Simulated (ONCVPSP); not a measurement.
**Pseudopotential generation for Cu: ONCV, PBE**

Aim: build the potential from the settings below, then test how well it stands in for the atom: other configurations, scattering, ghost states and the plane-wave cutoff that it needs.

The numbers are computed with ONCVPSP 4.0.1.1 (patched build) (PBE, scalar-relativistic, spin-unpolarised reference atom).

## (1) The atom and the settings

Typed settings, in words:

```
element                 : copper (Cu, Z = 29)
type                    : optimised norm-conserving Vanderbilt (ONCV)
frozen core             : [Ne]
valence charge          : 19
reference configuration : 3s2 3p6 3d10 (charge +1)
partial waves           : 3s: rc 1.10 bohr, ncon 3, nbas 7, qcut 10.2 1/bohr, 1 projector; 3p: rc 0.85 bohr, ncon 5, nbas 9, qcut 14.8 1/bohr, 2 projectors, debl 1.9 Ha; 3d: rc 1.40 bohr, ncon 3, nbas 8, qcut 12.5 1/bohr, 2 projectors, debl 3 Ha
local potential         : polynomial inside 0.60 bohr (lpopt 3, dvloc0 4 Ha)
core correction         : polynomial model core, fcfact 0.2
```

## (2) The generation run

The input, Cu.dat:

```
# ATOM AND REFERENCE CONFIGURATION
# atsym  z   nc   nv     iexc    psfile
  Cu 29.00    3    3        4      upf
#
#   n    l    f
    1    0    2.00
    2    0    2.00
    2    1    6.00
    3    0    2.00
    3    1    6.00
    3    2   10.00
#
# PSEUDOPOTENTIAL AND OPTIMIZATION
# lmax
    2
#
#   l,   rc,      ep,       ncon, nbas, qcut
    0    1.10    0.00    3    7   10.20
    1    0.85    0.00    5    9   14.80
    2    1.40    0.00    3    8   12.50
#
# LOCAL POTENTIAL
# lloc, lpopt,  rc(5),   dvloc0
    4    3    0.60    4.00
#
# VANDERBILT-KLEINMAN-BYLANDER PROJECTORs
# l, nproj, debl
    0    1    0.30
    1    2    1.90
    2    2    3.00
#
# MODEL CORE CHARGE
# icmod, fcfact, rcfact
    1    0.20    0.00
#
# LOG DERIVATIVE ANALYSIS
# epsh1, epsh2, depsh
   -6.00    5.00    0.04
#
# OUTPUT GRID
# rlmax, drl
    6.00    0.01
#
# TEST CONFIGURATIONS
# ncnf
    4
# nvcnf
#   n    l    f
    4
    3    0    2.00
    3    1    6.00
    3    2   10.00
    4    0    1.00
#
    3
    3    0    2.00
    3    1    6.00
    3    2    9.00
#
    3
    3    0    2.00
    3    1    6.00
    3    2    8.00
#
    3
    3    0    2.00
    3    1    6.00
    3    2    7.00
#
```

Started as:

```bash
$ oncvpsp.x < Cu.dat > Cu.out
```

The output, Cu.out (without the consistency checks and plot data):

```text
ONCVPSP  (Optimized Norm-Conservinng Vanderbilt PSeudopotential)
scalar-relativistic version 4.0.1.1, modified

#   n    l    f        energy (Ha)
    1    0    2.00    -3.2559187E+02
    2    0    2.00    -3.9352904E+01
    2    1    6.00    -3.4006787E+01
    3    0    2.00    -4.5320059E+00
    3    1    6.00    -2.9691310E+00
    3    2   10.00    -5.0194273E-01

Reference configufation results
  iterations    33
  all-electron total energy (Ha)   -1.65454971D+03

Begin loop to  construct optimized pseudo wave functions
and semi-local pseudopoentials for all angular momenta

Calculating optimized projector #   1

 for l=   0

    Fraction of norm inside rc  0.914772
    Optimizing pswf for qcut=  10.21 a_B^-1,  ecut=  52.12 Ha
    Residual kinetic energy error=  9.77D-06 Ha

    Energy error per electron        Cutoff
         Ha          eV             Ha
         0.01000     0.27211       27.10
         0.00100     0.02721       37.60
         0.00010     0.00272       45.00
         0.00001     0.00027       53.72

WARNING wellstate: negative energy specified for n= 4 l=  1
WARNING scattering state with energy  0.25000000
WARNING will be used for the first projector

   Wellstate for l =  1  n =  4
     eigenvalue =   0.2500
     asymptotic potential =   0.7500
     half-point radius =  2.1095

Calculating optimized projector #   1

 for l=   1

    Fraction of norm inside rc  0.682745
    Optimizing pswf for qcut=  14.82 a_B^-1,  ecut= 109.88 Ha
    Residual kinetic energy error=  3.51D-05 Ha

    Energy error per electron        Cutoff
         Ha          eV             Ha
         0.01000     0.27211       35.33
         0.00100     0.02721       80.89
         0.00010     0.00272      100.32
         0.00001     0.00027      245.30

Calculating optimized projector #   2

 for l=   1

    Fraction of norm inside rc  0.045454
    Optimizing pswf for qcut=  14.82 a_B^-1,  ecut= 109.88 Ha
    Residual kinetic energy error=  4.39D-06 Ha

    Energy error per electron        Cutoff
         Ha          eV             Ha
         0.01000     0.27211       26.40
         0.00100     0.02721       39.56
         0.00010     0.00272       85.29
         0.00001     0.00027      103.72

   Wellstate for l =  2  n =  5
     eigenvalue =   2.4981
     asymptotic potential =   2.9981
     half-point radius =  2.8790

Calculating optimized projector #   1

 for l=   2

    Fraction of norm inside rc  0.796618
    Optimizing pswf for qcut=  12.49 a_B^-1,  ecut=  77.98 Ha
    Residual kinetic energy error=  4.13D-07 Ha

    Energy error per electron        Cutoff
         Ha          eV             Ha
         0.01000     0.27211       47.12
         0.00100     0.02721       56.01
         0.00010     0.00272       63.03
         0.00001     0.00027       68.76

Calculating optimized projector #   2

 for l=   2

    Fraction of norm inside rc  0.096744
    Optimizing pswf for qcut=  12.49 a_B^-1,  ecut=  77.98 Ha
    Residual kinetic energy error=  5.14D-07 Ha

    Energy error per electron        Cutoff
         Ha          eV             Ha
         0.01000     0.27211       46.50
         0.00100     0.02721       56.83
         0.00010     0.00272       64.82
         0.00001     0.00027       70.94

Construct Vanderbilt / Kleinmman-Bylander projectors

B matrix Hermiticity error, ll=   1
   1   2    4.6895E-04

  Orthonormal projector coefficients  1.1089E+01  1.8931E+00

B matrix Hermiticity error, ll=   2
   1   2   -2.9084E-04

  Orthonormal projector coefficients -5.2597E+00 -3.3953E+00

Model core correction analysis
  based on d2Exc/dn_idn_j

d2excae - all-electron derivatives

   -4.316040D-02   -3.986712D-02   -2.756782D-02
   -3.988658D-02   -3.813544D-02   -2.694274D-02
   -2.770937D-02   -2.710118D-02   -2.258412D-02

d2excps - pseudofunction derivatives with no core correction

   -5.311846D-02   -4.153873D-02   -2.768063D-02
   -4.155996D-02   -3.954888D-02   -2.853108D-02
   -2.782234D-02   -2.868941D-02   -2.357193D-02

rms 2nd derivative error    3.540274E-03

Polynomial model core charge

d2excps - pseudofunction derivatives with core correction

   -3.929157D-02   -3.777971D-02   -2.714471D-02
   -3.779898D-02   -3.774481D-02   -2.819740D-02
   -2.728602D-02   -2.835569D-02   -2.356775D-02

rms 2nd derivative error    1.773557E-03

Pseudoatom total energy -192.123019

Diagnostic tests using Vanderbilt-Kleinman-Bylander pseudopotentials
  1 or more projectors used as specified by nproj input data

   l    rcore       rmatch      e in        delta e   norm test  slope test

   0   1.1036626   1.1371722  -4.5320059   0.0000285   1.0000056   1.0000036

   1   0.8533421   0.8792514  -2.9691310  -0.0000450   1.0002146   1.0002782
   1   0.8533421   0.8792514   0.2500000   0.0000528   1.0004975   1.0004975

   2   1.4020244   1.4445929  -0.5019427  -0.0000085   1.0001088   1.0001092
   2   1.4020244   1.4445929   2.4980573   0.0000155   1.0002088   1.0002088

 Testing for bound ghosts
   n   l    E NL Schr. Eq   E Basis Diag.   E Cutoff

   1   0       -4.531977       -4.531958    105.02

   2   1       -2.969176       -2.966777    542.31

   3   2       -0.501951       -0.499166    175.35

 Testing for highly-localized positive-energy ghosts
       l    <radius>/rc     E Basis Diag.   E Cutoff

Test configuration 0

   n   l     f        eae           eps        diff
   1   0  2.0000 -325.59186900
   2   0  2.0000  -39.35290449
   2   1  6.0000  -34.00678728
   3   0  2.0000   -4.53200588   -4.53197741    2.85D-05
   3   1  6.0000   -2.96913099   -2.96917604   -4.50D-05
   3   2 10.0000   -0.50194273   -0.50195127   -8.54D-06

    Total energies and differences
      AE_ref= -1.65454971D+03  AE_tst= -1.65454971D+03  dif=  0.00D+00
      PS_ref= -1.92123019D+02  PS_tst= -1.92123019D+02  dif= -1.15D-11
      PSP excitation error=  1.15D-11

Test configuration 1

   n   l     f        eae           eps        diff
   1   0  2.0000 -325.27451999
   2   0  2.0000  -39.04522397
   2   1  6.0000  -33.69828223
   3   0  2.0000   -4.21529237   -4.20323207    1.21D-02
   3   1  6.0000   -2.65123870   -2.64045753    1.08D-02
   3   2 10.0000   -0.18516466   -0.17498037    1.02D-02
   4   0  1.0000   -0.16941097   -0.18166870   -1.23D-02

    Total energies and differences
      AE_ref= -1.65454971D+03  AE_tst= -1.65484922D+03  dif= -3.00D-01
      PS_ref= -1.92123019D+02  PS_tst= -1.92440328D+02  dif= -3.17D-01
      PSP excitation error=  1.78D-02

Test configuration 2

   n   l     f        eae           eps        diff
   1   0  2.0000 -326.21755518
   2   0  2.0000  -39.99094519
   2   1  6.0000  -34.64342349
   3   0  2.0000   -5.15541721   -5.15478847    6.29D-04
   3   1  6.0000   -3.58743895   -3.58737211    6.68D-05
   3   2  9.0000   -1.08881248   -1.08756891    1.24D-03

    Total energies and differences
      AE_ref= -1.65454971D+03  AE_tst= -1.65376575D+03  dif=  7.84D-01
      PS_ref= -1.92123019D+02  PS_tst= -1.91339406D+02  dif=  7.84D-01
      PSP excitation error=  3.43D-04

Test configuration 3

   n   l     f        eae           eps        diff
   1   0  2.0000 -326.98917842
   2   0  2.0000  -40.78273461
   2   1  6.0000  -35.43330306
   3   0  2.0000   -5.90521701   -5.90259495    2.62D-03
   3   1  6.0000   -4.32924979   -4.32726730    1.98D-03
   3   2  8.0000   -1.79749025   -1.79031979    7.17D-03

    Total energies and differences
      AE_ref= -1.65454971D+03  AE_tst= -1.65233181D+03  dif=  2.22D+00
      PS_ref= -1.92123019D+02  PS_tst= -1.89909008D+02  dif=  2.21D+00
      PSP excitation error=  3.89D-03

Test configuration 4

   n   l     f        eae           eps        diff
   1   0  2.0000 -327.88651755
   2   0  2.0000  -41.70651641
   2   1  6.0000  -36.35500101
   3   0  2.0000   -6.75427960   -6.74575731    8.52D-03
   3   1  6.0000   -5.16839734   -5.15981912    8.58D-03
   3   2  7.0000   -2.60688351   -2.58499692    2.19D-02

    Total energies and differences
      AE_ref= -1.65454971D+03  AE_tst= -1.65013755D+03  dif=  4.41D+00
      PS_ref= -1.92123019D+02  PS_tst= -1.87728213D+02  dif=  4.39D+00
      PSP excitation error=  1.74D-02
```

Run time: 2.5 s. Hardware: 1 thread of AMD EPYC 9R45, shared host.

The projector energies used in the p channel were -2.969, 0.250 Ha; the program set a typed value aside.

Partial waves on a coarse radial grid (AE all-electron, PS pseudo):

| r (bohr) | 3s AE | 3s PS |
| --- | --- | --- |
| 0.070 | -0.0316 | 0.1925 |
| 0.140 | -0.6694 | 0.3830 |
| 0.210 | -0.5597 | 0.5685 |
| 0.280 | -0.0636 | 0.7440 |
| 0.350 | 0.4752 | 0.9023 |
| 0.420 | 0.8987 | 1.0349 |
| 0.490 | 1.1673 | 1.1337 |
| 0.560 | 1.2970 | 1.1929 |
| 0.630 | 1.3206 | 1.2095 |
| 0.700 | 1.2729 | 1.1854 |
| 0.770 | 1.1825 | 1.1264 |
| 0.840 | 1.0701 | 1.0408 |
| 0.910 | 0.9501 | 0.9383 |
| 0.980 | 0.8315 | 0.8285 |
| 1.050 | 0.7197 | 0.7194 |
| 1.120 | 0.6175 | 0.6175 |
| 1.190 | 0.5262 | 0.5262 |
| 1.260 | 0.4459 | 0.4459 |
| 1.330 | 0.3761 | 0.3761 |
| 1.400 | 0.3161 | 0.3161 |
| 1.470 | 0.2647 | 0.2647 |
| 1.540 | 0.2212 | 0.2211 |
| 1.610 | 0.1843 | 0.1843 |
| 1.680 | 0.1533 | 0.1532 |
| 1.750 | 0.1272 | 0.1272 |
| 1.820 | 0.1055 | 0.1055 |

Densities times 4π (e/bohr³); a dash where the program caps the true core:

| r (bohr) | pseudo valence | true core | model core |
| --- | --- | --- | --- |
| 0.070 | 16.99 | – | 400.7 |
| 0.210 | 32.5 | – | 280.4 |
| 0.350 | 58.51 | 79.22 | 72.83 |
| 0.490 | 71.57 | 6.622 | 6.622 |
| 0.630 | 59.69 | 0.5131 | 0.5131 |
| 0.770 | 37.27 | 0.03913 | 0.03913 |
| 0.910 | 19.82 | 0.00302 | 0.00302 |
| 1.050 | 10.1 | 0.0002364 | 0.0002364 |
| 1.190 | 5.366 | 1.885e-05 | 1.885e-05 |
| 1.330 | 3.033 | 1.563e-06 | 1.563e-06 |
| 1.470 | 1.798 | 1e-07 | 1e-07 |
| 1.610 | 1.105 | 0 | 0 |
| 1.750 | 0.7015 | 0 | 0 |

## (3) Transferability, from the output's test configurations

The tests as a table, with energies relative to 3s2 3p6 3d10.

| valence configuration | charge | ΔE all-electron (eV) | error AE − PS (meV) |
| --- | --- | --- | --- |
| 3s2 3p6 3d10 4s1 | 0 | -8.150 | +484 |
| 3s2 3p6 3d9 | +2 | 21.333 | +9.3 |
| 3s2 3p6 3d8 | +3 | 60.352 | +106 |
| 3s2 3p6 3d7 | +4 | 120.062 | +473 |

## (4) Logarithmic derivatives

Taken from the files of the generation run. The phase is arctan(r·R′/R) of the radial function R, unwrapped, with energies in Ha. A pole is an energy at which the radial function vanishes at the test radius. The pseudo phase is shifted by a multiple of π to meet the all-electron one at the reference energy. Levels narrower than the energy grid can be missing from the poles. The last column is the largest difference on the grid between −0.5 and +0.5 Ha.

| channel | radius (bohr) | reference (Ha) | poles AE | poles PS | window around the reference with phases within 0.05 rad (Ha) | largest difference near zero (rad) |
| --- | --- | --- | --- | --- | --- | --- |
| s | 1.12 | -4.53 | -3.36 | -3.39 | below -0.9 | 0.179 |
| p | 0.86 | -2.97 | 1.62 | 1.62 | the whole range | 0.000 |
| d | 1.42 | -0.50 | 0.11 | 0.11 | the whole range | 0.000 |

Phases (rad) along the scan:

| E (Ha) | s AE | s PS | p AE | p PS |
| --- | --- | --- | --- | --- |
| -5.96 | 0.148 | 0.123 | 0.105 | 0.105 |
| -5.40 | -0.636 | -0.647 | -0.196 | -0.196 |
| -4.84 | -1.141 | -1.142 | -0.496 | -0.496 |
| -4.28 | -1.380 | -1.381 | -0.750 | -0.750 |
| -3.72 | -1.512 | -1.514 | -0.947 | -0.947 |
| -3.16 | -1.598 | -1.604 | -1.093 | -1.093 |
| -2.60 | -1.662 | -1.673 | -1.203 | -1.203 |
| -2.04 | -1.716 | -1.734 | -1.287 | -1.287 |
| -1.48 | -1.765 | -1.794 | -1.354 | -1.354 |
| -0.92 | -1.815 | -1.861 | -1.408 | -1.408 |
| -0.36 | -1.867 | -1.944 | -1.453 | -1.453 |
| 0.20 | -1.927 | -2.060 | -1.492 | -1.492 |
| 0.76 | -2.000 | -2.244 | -1.525 | -1.525 |
| 1.32 | -2.093 | -2.583 | -1.556 | -1.556 |
| 1.88 | -2.219 | -3.190 | -1.583 | -1.583 |
| 2.44 | -2.399 | -3.829 | -1.609 | -1.609 |
| 3.00 | -2.662 | -4.199 | -1.634 | -1.634 |
| 3.56 | -3.021 | -4.398 | -1.658 | -1.658 |
| 4.12 | -3.421 | -4.520 | -1.681 | -1.681 |
| 4.68 | -3.758 | -4.605 | -1.705 | -1.705 |

## (5) Convergence and ghost test

Read off the output, the cutoffs (Ha) at which the residual kinetic energy of the hardest occupied pseudo-wave falls to 1 and 0.1 mHa per electron: 81 Ha and 100 Ha.

The program's own ghost test: no bound ghost flagged; no localised positive-energy state flagged.

Cutoff (Ha) at which the first wave of each channel reaches a given error (Ha per electron):

| error | s | p | d |
| --- | --- | --- | --- |
| 1.0e-02 | 27.1 | 35.3 | 47.1 |
| 3.2e-03 | 33.0 | 67.2 | 51.6 |
| 1.0e-03 | 37.6 | 80.9 | 56.0 |
| 3.2e-04 | 41.5 | 91.3 | 59.7 |
| 1.0e-04 | 45.0 | 100.3 | 63.0 |
| 3.2e-05 | 48.1 | 112.0 | 66.3 |
| 1.0e-05 | 53.7 | 245.3 | 68.8 |

## (6) Summary of results

```
                                                quantity                           value
  cutoffs for 1 and 0.1 mHa per electron, occupied waves                81 Ha and 100 Ha
                                            bound ghosts                      none found
                                          GHOST(+) flags              none at low energy
                            largest test error (AE − PS)  +484 meV, for 3s2 3p6 3d10 4s1
largest phase difference near zero energy, channels read                       0.179 rad
 rms error of d²Exc/dn², without and with the model core               3.54 and 1.77 mHa
                 projector energies reset by the program             p: -2.969, 0.250 Ha
```

**Reading.** By total energies transferability is poor: the largest error is 484 meV on 8.2 eV, for 3s2 3p6 3d10 4s1. By its cutoff, 81 Ha for the looser tolerance, it is very hard. At the looser tolerance the 3p wave is the slowest; 3d needs 56 Ha. The program's ghost test flags no bound state. Near zero energy the largest phase difference among the channels read is 0.18 rad, in the s channel (at the energies tabulated). All of this concerns the isolated atom, not yet a solid.
